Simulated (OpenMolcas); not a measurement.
**CCSD(T)/ANO-R1 (sfX2C, RICD fitting, electric field -0.02 a.u., field axis y) run of CH3CdF (SMILES [CH3][Cd][F])**

Aim: the energy change on altering one bond length of CH3CdF at CCSD(T)/ANO-R1 (sfX2C, RICD fitting, electric field -0.02 a.u., field axis y), from 2 runs. 

The calculation is run with OpenMolcas 26.06.

3 further runs of the same task are left out: 3 set aside as unsound or not needed.

## 1. Starting point

CH3CdF has 6 atoms, charge 0, and is taken as a singlet. SMILES: `[CH3][Cd][F]`. The shape is that of a PBE0-D4/def2-TZVP optimisation.

Bond lengths: C1–Cd2 2.079 Å, Cd2–F3 1.947 Å, C1–H4 1.090 Å, C1–H5 1.090 Å, C1–H6 1.090 Å. Angles: C1–Cd2–F3 180.0°, Cd2–C1–H4 109.6°, Cd2–C1–H5 109.6°, Cd2–C1–H6 109.6°, H4–C1–H5 109.3°, H4–C1–H6 109.3°, H5–C1–H6 109.3°.

## 2. A single-point energy at CCSD(T)/ANO-R1 (sfX2C, RICD fitting, electric field -0.02 a.u., field axis y)

Input file coord.xyz:

```xyz
6

C     -0.574700     0.519500    -0.284900
Cd     0.874600    -0.801700     0.405800
F      2.231700    -2.038700     1.052500
H     -1.368400    -0.035600    -0.784300
H     -0.995200     1.073200     0.554300
H     -0.126000     1.219300    -0.989600
```

Input file mol.input:

```
&GATEWAY
Coord = coord.xyz
Basis = ANO-R1
Group = NoSym
RICD
&SEWARD
&FFPT
Dipole
Y 0.02
&SCF
PrOrbitals = 1 2
&CHCC
Frozen = 16
&CHT3
Frozen = 16
```

The run is started by

```console
$ export MOLCAS_MEM=1860
$ pymolcas mol.input > mol.log
```

Standard output:

```text
--- Start Module: gateway ---
[...]
--- Stop Module: gateway /rc=_RC_ALL_IS_WELL_ ---
[...]
      Basis functions           83
[...]
       Convergence after  11 Iterations
[...]
::    Total SCF energy                              -5730.5531188912
[...]
      Total spin, S                                     0.0000000000
[...]
      Total electronic charge=   66.000000
      Total            charge=   -0.000000
[...]
      Dipole Moment (debye):
      Origin of the operator (angstrom)=    0.8965   -0.8216    0.4162
                   X= -1.7305E+00               Y=  3.2456E-01               Z= -8.2117E-01           Total=  1.9428E+00
      Quadrupole Moment (debye*angstrom):
[...]
--- Start Module: chcc ---
[...]
--- Stop Module: chcc /rc=_RC_ALL_IS_WELL_ ---
[...]
--- Start Module: cht3 ---
[...]
--- Stop Module: cht3 /rc=_RC_ALL_IS_WELL_ ---
[...]
```

It took 67 s on 1 thread of Arm Neoverse V2, shared host; peak memory 0.28 GiB.

## 3. The distorted shape at the same level

Input file coord.xyz:

```xyz
6

C     -0.719610     0.651602    -0.353960
Cd     0.874600    -0.801700     0.405800
F      2.231700    -2.038700     1.052500
H     -1.513310     0.096502    -0.853360
H     -1.140110     1.205302     0.485240
H     -0.270910     1.351402    -1.058660
```

Input file mol.inp:

```
>>> EXPORT MOLCAS_PRINT=2

&GATEWAY
  Coord=coord.xyz
  Basis=ANO-R1
  Group=NoSym
  RICD

&SEWARD

&FFPT
  Dipole
  Y 0.02

&SCF
  PrOrbitals=1 2

&CHCC
  Frozen=16

&CHT3
  Frozen=16
```

The run is started by

```console
$ export MOLCAS_MEM=1860
$ pymolcas mol.inp > mol.log
```

Standard output:

```text
--- Start Module: gateway ---
[...]
--- Stop Module: gateway /rc=_RC_ALL_IS_WELL_ ---
[...]
      Basis functions           83
[...]
       Convergence after  11 Iterations
[...]
::    Total SCF energy                              -5730.5513648398
[...]
      Total spin, S                                     0.0000000000
[...]
      Total electronic charge=   66.000000
      Total            charge=   -0.000000
[...]
      Dipole Moment (debye):
      Origin of the operator (angstrom)=    0.8818   -0.8082    0.4092
                   X= -1.4176E+00               Y=  1.9995E-02               Z= -6.7199E-01           Total=  1.5689E+00
      Quadrupole Moment (debye*angstrom):
[...]
--- Start Module: chcc ---
[...]
--- Stop Module: chcc /rc=_RC_ALL_IS_WELL_ ---
[...]
--- Start Module: cht3 ---
[...]
--- Stop Module: cht3 /rc=_RC_ALL_IS_WELL_ ---
[...]
```

Wall time 72 s (1 thread of Arm Neoverse V2, shared host); peak memory 0.28 GiB.

## 4. Results

At CCSD(T)/ANO-R1 (sfX2C, RICD fitting, electric field -0.02 a.u., field axis y), 16 core orbitals frozen:

| quantity | value |
| --- | --- |
| first shape: total energy | -5731.34887 Eh |
| first shape: dipole moment (mean-field density) | 1.94 D |
| first shape: HOMO–LUMO gap (Hartree–Fock orbitals) | 12.88 eV |
| first shape: correlation energy (16 core orbitals frozen) | -795.8 mEh |
| first shape: (T) correction | -16.50 mEh |
| distorted shape: total energy | -5731.34465 Eh |
| distorted shape: dipole moment (mean-field density) | 1.57 D |
| distorted shape: HOMO–LUMO gap (Hartree–Fock orbitals) | 12.28 eV |
| distorted shape: correlation energy (16 core orbitals frozen) | -793.3 mEh |
| distorted shape: (T) correction | -16.63 mEh |
| energy change with the C1–Cd2 bond stretched from 2.079 to 2.287 Å | 0.115 eV |

With the C1–Cd2 bond stretched from 2.079 to 2.287 Å the energy rises by 0.12 eV (11.1 kJ/mol). The first shape isn't relaxed at this level, so the change isn't measured from a minimum. The triples (first shape) make up 2.1 % of the correlation energy. Mulliken charges (distorted shape) of the mean-field density run from -0.57 on F3 to +0.98 on Cd2; they depend strongly on the basis. The triples (distorted shape) make up 2.1 % of the correlation energy.
